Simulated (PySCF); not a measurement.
# RuO4: NMR shieldings, part 2 of 2

PySCF 2.14.0. Atoms count from 0. The steps go on from the part before.

### 5 NMR shieldings: PBE0/pcJ-1 Ru:dyall-v2z, spin-free

What the job is given:

```
{"job": {"xc": "PBE0", "basis": {"default": "pcJ-1", "Ru": "dyall-v2z"}, "rel": "sf", "two": true, "kind": "hnmr"}, "charge": 0, "multiplicity": 1}
Ru     0.000040     0.000090     0.000170
O      0.009950    -0.016970     1.603950
O      1.508730     0.009700    -0.544120
O     -0.763100     1.312900    -0.516050
O     -0.755630    -1.305720    -0.543950
```

Method: PBE0/pcJ-1 Ru:dyall-v2z GIAO NMR shielding, X2C without spin-orbit coupling but with the spin-dependent field terms, Gaussian nuclei, gas phase.

The program printed:

```text
spin-free SCF
coarse grid: 28808 points
cycle   1  E = -4827.2936572852  dE =  3.907e+00  |g| = 4.452e+00  |ddm| = 2.557e+00
cycle   2  E = -4811.1532554556  dE =  1.614e+01  |g| = 1.265e+01  |ddm| = 8.511e+00
cycle   3  E = -4828.1614129961  dE = -1.701e+01  |g| = 4.396e+00  |ddm| = 5.975e+00
cycle   4  E = -4830.5875009828  dE = -2.426e+00  |g| = 1.361e+00  |ddm| = 1.201e+00
cycle   5  E = -4830.5403309096  dE =  4.717e-02  |g| = 1.284e+00  |ddm| = 6.653e-01
cycle   6  E = -4830.8127818236  dE = -2.725e-01  |g| = 3.236e-01  |ddm| = 5.537e-01
cycle   7  E = -4830.8175644272  dE = -4.783e-03  |g| = 2.450e-01  |ddm| = 1.748e-01
cycle   8  E = -4830.8283956232  dE = -1.083e-02  |g| = 3.036e-02  |ddm| = 1.201e-01
cycle   9  E = -4830.8285381827  dE = -1.426e-04  |g| = 1.141e-02  |ddm| = 1.700e-02
cycle  10  E = -4830.8285439671  dE = -5.784e-06  |g| = 8.707e-03  |ddm| = 7.295e-03
cycle  11  E = -4830.8285578695  dE = -1.390e-05  |g| = 7.774e-04  |ddm| = 3.984e-03
cycle  12  E = -4830.8285579730  dE = -1.036e-07  |g| = 9.651e-05  |ddm| = 4.219e-04
final grid: 59056 points
cycle  13  E = -4830.8282206757  dE = -9.184e-07  |g| = 7.252e-04  |ddm| = 5.706e-04
cycle  14  E = -4830.8282205897  dE =  8.605e-08  |g| = 7.951e-04  |ddm| = 3.855e-04
cycle  15  E = -4830.8282205632  dE =  2.652e-08  |g| = 8.948e-04  |ddm| = 6.383e-04
cycle  16  E = -4830.8282206801  dE = -1.169e-07  |g| = 1.538e-04  |ddm| = 3.642e-04
cycle  17  E = -4830.8282206840  dE = -3.967e-09  |g| = 1.317e-05  |ddm| = 6.600e-05
converged SCF energy = -4830.8282206840
two-component SCF
cycle   1  E = -4830.8282206842  dE = -4.831e+03  |FDS-SDF| = 1.317e-05
cycle   2  E = -4830.8282206841  dE =  1.364e-10  |FDS-SDF| = 2.917e-05
converged, E = -4830.8282206841

Field gradients (au) and densities at the nuclei (bohr^-3)
atom        Vxx        Vyy        Vzz        centre      nuclear mean
  0 Ru    -0.0001    -0.0033     0.0035     108415.698     106427.340
  1 O     -0.2326    -0.2332     0.4657        311.882        311.872
  2 O     -0.2324    -0.2334     0.4658        311.882        311.872
  3 O     -0.2325    -0.2332     0.4657        311.882        311.872
  4 O     -0.2328    -0.2330     0.4658        311.882        311.872
without picture change
  0 Ru                           0.0037                    215539.905

Core orbital energies (eV)
atom   shell        mean    spread
  0 Ru 1s       -21993.468   0.000
  0 Ru 2s        -3190.143   0.000
  0 Ru 3s         -577.697   0.000
  0 Ru 4s          -89.225   0.000
  0 Ru 2p1/2     -2857.248   0.000
  0 Ru 2p3/2     -2857.248   0.000
  0 Ru 3p1/2      -467.389   0.000
  0 Ru 3p3/2      -467.389   0.000
  0 Ru 4p1/2       -58.013   0.000
  0 Ru 4p3/2       -58.013   0.000
  0 Ru 3d3/2      -289.576   0.000
  0 Ru 3d5/2      -289.574   0.003

Shielding tensors (ppm)
atom      isotropic    diamagn.    paramagn.     s11        s22        s33       span
  0 Ru    -1138.49     4000.63    -5139.11   -1139.09   -1138.47   -1137.89       1.20
  1 O      -642.74      400.89    -1043.62    -918.19    -505.25    -504.77     413.42
  2 O      -642.60      400.88    -1043.48    -918.22    -505.08    -504.49     413.73
  3 O      -642.57      400.88    -1043.45    -918.18    -505.13    -504.39     413.79
  4 O      -642.44      400.88    -1043.32    -918.18    -504.70    -504.43     413.75
```

Wall time 86 s (1 thread of Arm Neoverse V2, shared host); peak memory 1.2 GiB.

### 6 NMR shieldings: PBE0/pcJ-1 Ru:dyall-v2z, non-relativistic

What the job is given:

```
{"job": {"xc": "PBE0", "basis": {"default": "pcJ-1", "Ru": "dyall-v2z"}, "rel": "nr", "kind": "hnmr"}, "charge": 0, "multiplicity": 1}
Ru     0.000040     0.000090     0.000170
O      0.009950    -0.016970     1.603950
O      1.508730     0.009700    -0.544120
O     -0.763100     1.312900    -0.516050
O     -0.755630    -1.305720    -0.543950
```

Method: PBE0/pcJ-1 Ru:dyall-v2z GIAO NMR shielding, non-relativistic, Gaussian nuclei, gas phase.

The program printed:

```text
non-relativistic SCF
coarse grid: 28808 points
cycle   1  E = -4739.8540004834  dE = -7.660e+01  |g| = 6.989e+00  |ddm| = 2.903e+00
cycle   2  E = -4722.1109686766  dE =  1.774e+01  |g| = 1.360e+01  |ddm| = 8.810e+00
cycle   3  E = -4743.7090756757  dE = -2.160e+01  |g| = 8.826e-01  |ddm| = 7.468e+00
cycle   4  E = -4741.7453650251  dE =  1.964e+00  |g| = 3.232e+00  |ddm| = 1.744e+00
cycle   5  E = -4743.8088927956  dE = -2.064e+00  |g| = 4.653e-01  |ddm| = 1.427e+00
cycle   6  E = -4743.8218277360  dE = -1.293e-02  |g| = 3.417e-01  |ddm| = 2.990e-01
cycle   7  E = -4743.8358971359  dE = -1.407e-02  |g| = 2.021e-01  |ddm| = 2.203e-01
cycle   8  E = -4743.8427213698  dE = -6.824e-03  |g| = 2.777e-02  |ddm| = 8.592e-02
cycle   9  E = -4743.8428156110  dE = -9.424e-05  |g| = 1.592e-02  |ddm| = 1.376e-02
cycle  10  E = -4743.8428541863  dE = -3.858e-05  |g| = 6.934e-03  |ddm| = 9.569e-03
cycle  11  E = -4743.8428628398  dE = -8.654e-06  |g| = 7.428e-04  |ddm| = 3.465e-03
final grid: 59056 points
cycle  12  E = -4743.8428126710  dE =  4.157e-07  |g| = 2.027e-03  |ddm| = 1.319e-03
cycle  13  E = -4743.8428058315  dE =  6.839e-06  |g| = 7.078e-03  |ddm| = 3.467e-03
cycle  14  E = -4743.8428132081  dE = -7.377e-06  |g| = 5.485e-04  |ddm| = 2.780e-03
cycle  15  E = -4743.8428132415  dE = -3.340e-08  |g| = 3.295e-04  |ddm| = 3.656e-04
cycle  16  E = -4743.8428132599  dE = -1.830e-08  |g| = 2.780e-05  |ddm| = 1.452e-04
cycle  17  E = -4743.8428132600  dE = -1.892e-10  |g| = 8.092e-06  |ddm| = 2.216e-05
converged SCF energy = -4743.8428132600
check of the scalar solution
cycle   1  E = -4743.8428132600  dE = -4.744e+03  |FDS-SDF| = 8.092e-06
cycle   2  E = -4743.8428132600  dE =  0.000e+00  |FDS-SDF| = 1.937e-05
converged, E = -4743.8428132600

Field gradients (au) and densities at the nuclei (bohr^-3)
atom        Vxx        Vyy        Vzz        centre      nuclear mean
  0 Ru    -0.0001    -0.0031     0.0031      59147.537      58986.974
  1 O     -0.2539    -0.2545     0.5084        309.327        309.314
  2 O     -0.2537    -0.2548     0.5085        309.327        309.314
  3 O     -0.2538    -0.2546     0.5084        309.327        309.314
  4 O     -0.2541    -0.2543     0.5085        309.327        309.314

Core orbital energies (eV)
atom   shell        mean    spread
  0 Ru 1s       -21417.649   0.000
  0 Ru 2s        -3050.078   0.000
  0 Ru 3s         -550.212   0.000
  0 Ru 4s          -84.102   0.000
  0 Ru 2p        -2820.428   0.000
  0 Ru 3p         -459.682   0.000
  0 Ru 4p          -56.644   0.000
  0 Ru 3d         -293.519   0.003

Shielding tensors (ppm)
atom      isotropic    diamagn.    paramagn.     s11        s22        s33       span
  0 Ru    -1793.27     4260.92    -6054.19   -1793.78   -1793.25   -1792.77       1.01
  1 O      -714.51      402.80    -1117.31   -1049.07    -547.48    -546.98     502.10
  2 O      -714.37      402.79    -1117.16   -1049.14    -547.29    -546.68     502.46
  3 O      -714.33      402.79    -1117.13   -1049.09    -547.35    -546.56     502.53
  4 O      -714.19      402.79    -1116.98   -1049.10    -546.88    -546.59     502.51
```

Run time: 30 s. Hardware: 1 thread of Arm Neoverse V2, shared host; peak memory 1.1 GiB.

### 7 NMR shieldings: GIAO PBE0/pcJ-1 Ru:def2-TZVP, core potentials from Rb on, else non-relativistic

What the job is given:

```
{"job": {"xc": "PBE0", "basis": {"default": "pcJ-1", "Ru": "def2-TZVP"}, "rel": "ecp", "pop": false, "kind": "hnmr"}, "charge": 0, "multiplicity": 1}
Ru     0.000040     0.000090     0.000170
O      0.009950    -0.016970     1.603950
O      1.508730     0.009700    -0.544120
O     -0.763100     1.312900    -0.516050
O     -0.755630    -1.305720    -0.543950
```

Method: GIAO PBE0/pcJ-1 Ru:def2-TZVP NMR shielding, scalar-relativistic core potentials on the heavy atoms, no spin-orbit coupling, gas phase.

The program printed:

```text
coarse grid: 28808 points
cycle   1  E = -395.1481290780  dE = -7.170e+00  |g| = 1.200e+00  |ddm| = 4.378e+00
cycle   2  E = -394.0498071501  dE =  1.098e+00  |g| = 2.912e+00  |ddm| = 1.627e+00
cycle   3  E = -395.3323778512  dE = -1.283e+00  |g| = 4.886e-01  |ddm| = 1.339e+00
cycle   4  E = -395.3720198839  dE = -3.964e-02  |g| = 3.624e-02  |ddm| = 3.040e-01
cycle   5  E = -395.3722532254  dE = -2.333e-04  |g| = 7.116e-03  |ddm| = 2.180e-02
cycle   6  E = -395.3722561735  dE = -2.948e-06  |g| = 5.270e-03  |ddm| = 4.329e-03
cycle   7  E = -395.3722608224  dE = -4.649e-06  |g| = 1.721e-03  |ddm| = 3.272e-03
final grid: 59056 points
cycle   8  E = -395.3722298723  dE =  7.509e-06  |g| = 6.633e-03  |ddm| = 4.034e-03
cycle   9  E = -395.3721165953  dE =  1.133e-04  |g| = 2.555e-02  |ddm| = 1.535e-02
cycle  10  E = -395.3722378705  dE = -1.213e-04  |g| = 9.006e-04  |ddm| = 1.228e-02
cycle  11  E = -395.3722379990  dE = -1.285e-07  |g| = 2.939e-05  |ddm| = 3.706e-04
cycle  12  E = -395.3722379991  dE = -1.136e-10  |g| = 1.397e-05  |ddm| = 2.106e-05
converged SCF energy = -395.3722379991

GIAO shielding tensors (ppm)
atom      isotropic    diamagn.    paramagn.     s11        s22        s33       span
  0 Ru         nan         nan         nan        nan        nan        nan        nan
  1 O     -648.287     400.128   -1048.415   -934.693   -505.302   -504.865    429.828
  2 O     -648.128     400.124   -1048.252   -934.705   -505.042   -504.638    430.068
  3 O     -648.065     400.125   -1048.190   -934.622   -505.089   -504.484    430.138
  4 O     -647.892     400.122   -1048.015   -934.572   -504.643   -504.462    430.109
```

Run time: 6.4 s. Hardware: 1 thread of Arm Neoverse V2, shared host; peak memory 0.91 GiB.

An atom whose core is replaced by a potential has no meaningful shielding, so its row holds no numbers.

### 8 Shieldings side by side

| run | Ru0 | O2 | O3 | O4 | O1 | time |
| --- | --- | --- | --- | --- | --- | --- |
| step 2, PBE0/pcJ-1 Ru:dyall-v2z, spin–orbit | -1185.0 | -635.0 | -635.0 | -634.9 | -635.1 | 2.2 min |
| step 3, PBE0/pcJ-1 Ru:dyall-v2z, spin–orbit (one-electron part alone) | -1193.8 | -629.9 | -629.8 | -629.7 | -630.0 | 1.8 min |
| step 4, PBE0/pcJ-1 Ru:dyall-v2z, spin-free | -1694.8 | -645.6 | -645.6 | -645.5 | -645.8 | 33 s |
| step 5, PBE0/pcJ-1 Ru:dyall-v2z, spin-free with spin-dependent field terms | -1138.5 | -642.6 | -642.6 | -642.4 | -642.7 | 86 s |
| step 6, PBE0/pcJ-1 Ru:dyall-v2z, non-relativistic | -1793.3 | -714.4 | -714.3 | -714.2 | -714.5 | 30 s |
| step 7, GIAO PBE0/pcJ-1 Ru:def2-TZVP, core potentials from Rb on, else non-relativistic | – | -648.1 | -648.1 | -647.9 | -648.3 | 6.4 s |

### 9 Outcome

The summary covers parts 1 to 2.

```
                                                                                               quantity                                                        value
                          energy from spin-orbit coupling (step 2, PBE0/pcJ-1 Ru:dyall-v2z, spin–orbit)                                                   -0.3571 Eh
                                               shieldings (step 2, PBE0/pcJ-1 Ru:dyall-v2z, spin–orbit)  Ru0 -1185.0, O1 -635.1, O2 -635.0, O3 -635.0, O4 -634.9 ppm
energy from spin-orbit coupling (step 3, PBE0/pcJ-1 Ru:dyall-v2z, spin–orbit (one-electron part alone))                                                   -0.3947 Eh
                     shieldings (step 3, PBE0/pcJ-1 Ru:dyall-v2z, spin–orbit (one-electron part alone))  Ru0 -1193.8, O1 -630.0, O2 -629.9, O3 -629.8, O4 -629.7 ppm
                                                shieldings (step 4, PBE0/pcJ-1 Ru:dyall-v2z, spin-free)  Ru0 -1694.8, O1 -645.8, O2 -645.6, O3 -645.6, O4 -645.5 ppm
                shieldings (step 5, PBE0/pcJ-1 Ru:dyall-v2z, spin-free with spin-dependent field terms)  Ru0 -1138.5, O1 -642.7, O2 -642.6, O3 -642.6, O4 -642.4 ppm
                                         shieldings (step 6, PBE0/pcJ-1 Ru:dyall-v2z, non-relativistic)  Ru0 -1793.3, O1 -714.5, O2 -714.4, O3 -714.3, O4 -714.2 ppm
   shieldings (step 7, GIAO PBE0/pcJ-1 Ru:def2-TZVP, core potentials from Rb on, else non-relativistic)               O1 -648.3, O2 -648.1, O3 -648.1, O4 -647.9 ppm
```

The steps not marked spin–orbit leave spin-orbit coupling out. Ru0 moves most between the runs, by 655 ppm; the labels say what changes from run to run. The geometry comes from tight binding, which is rough for metal atoms, and these values hang on it.
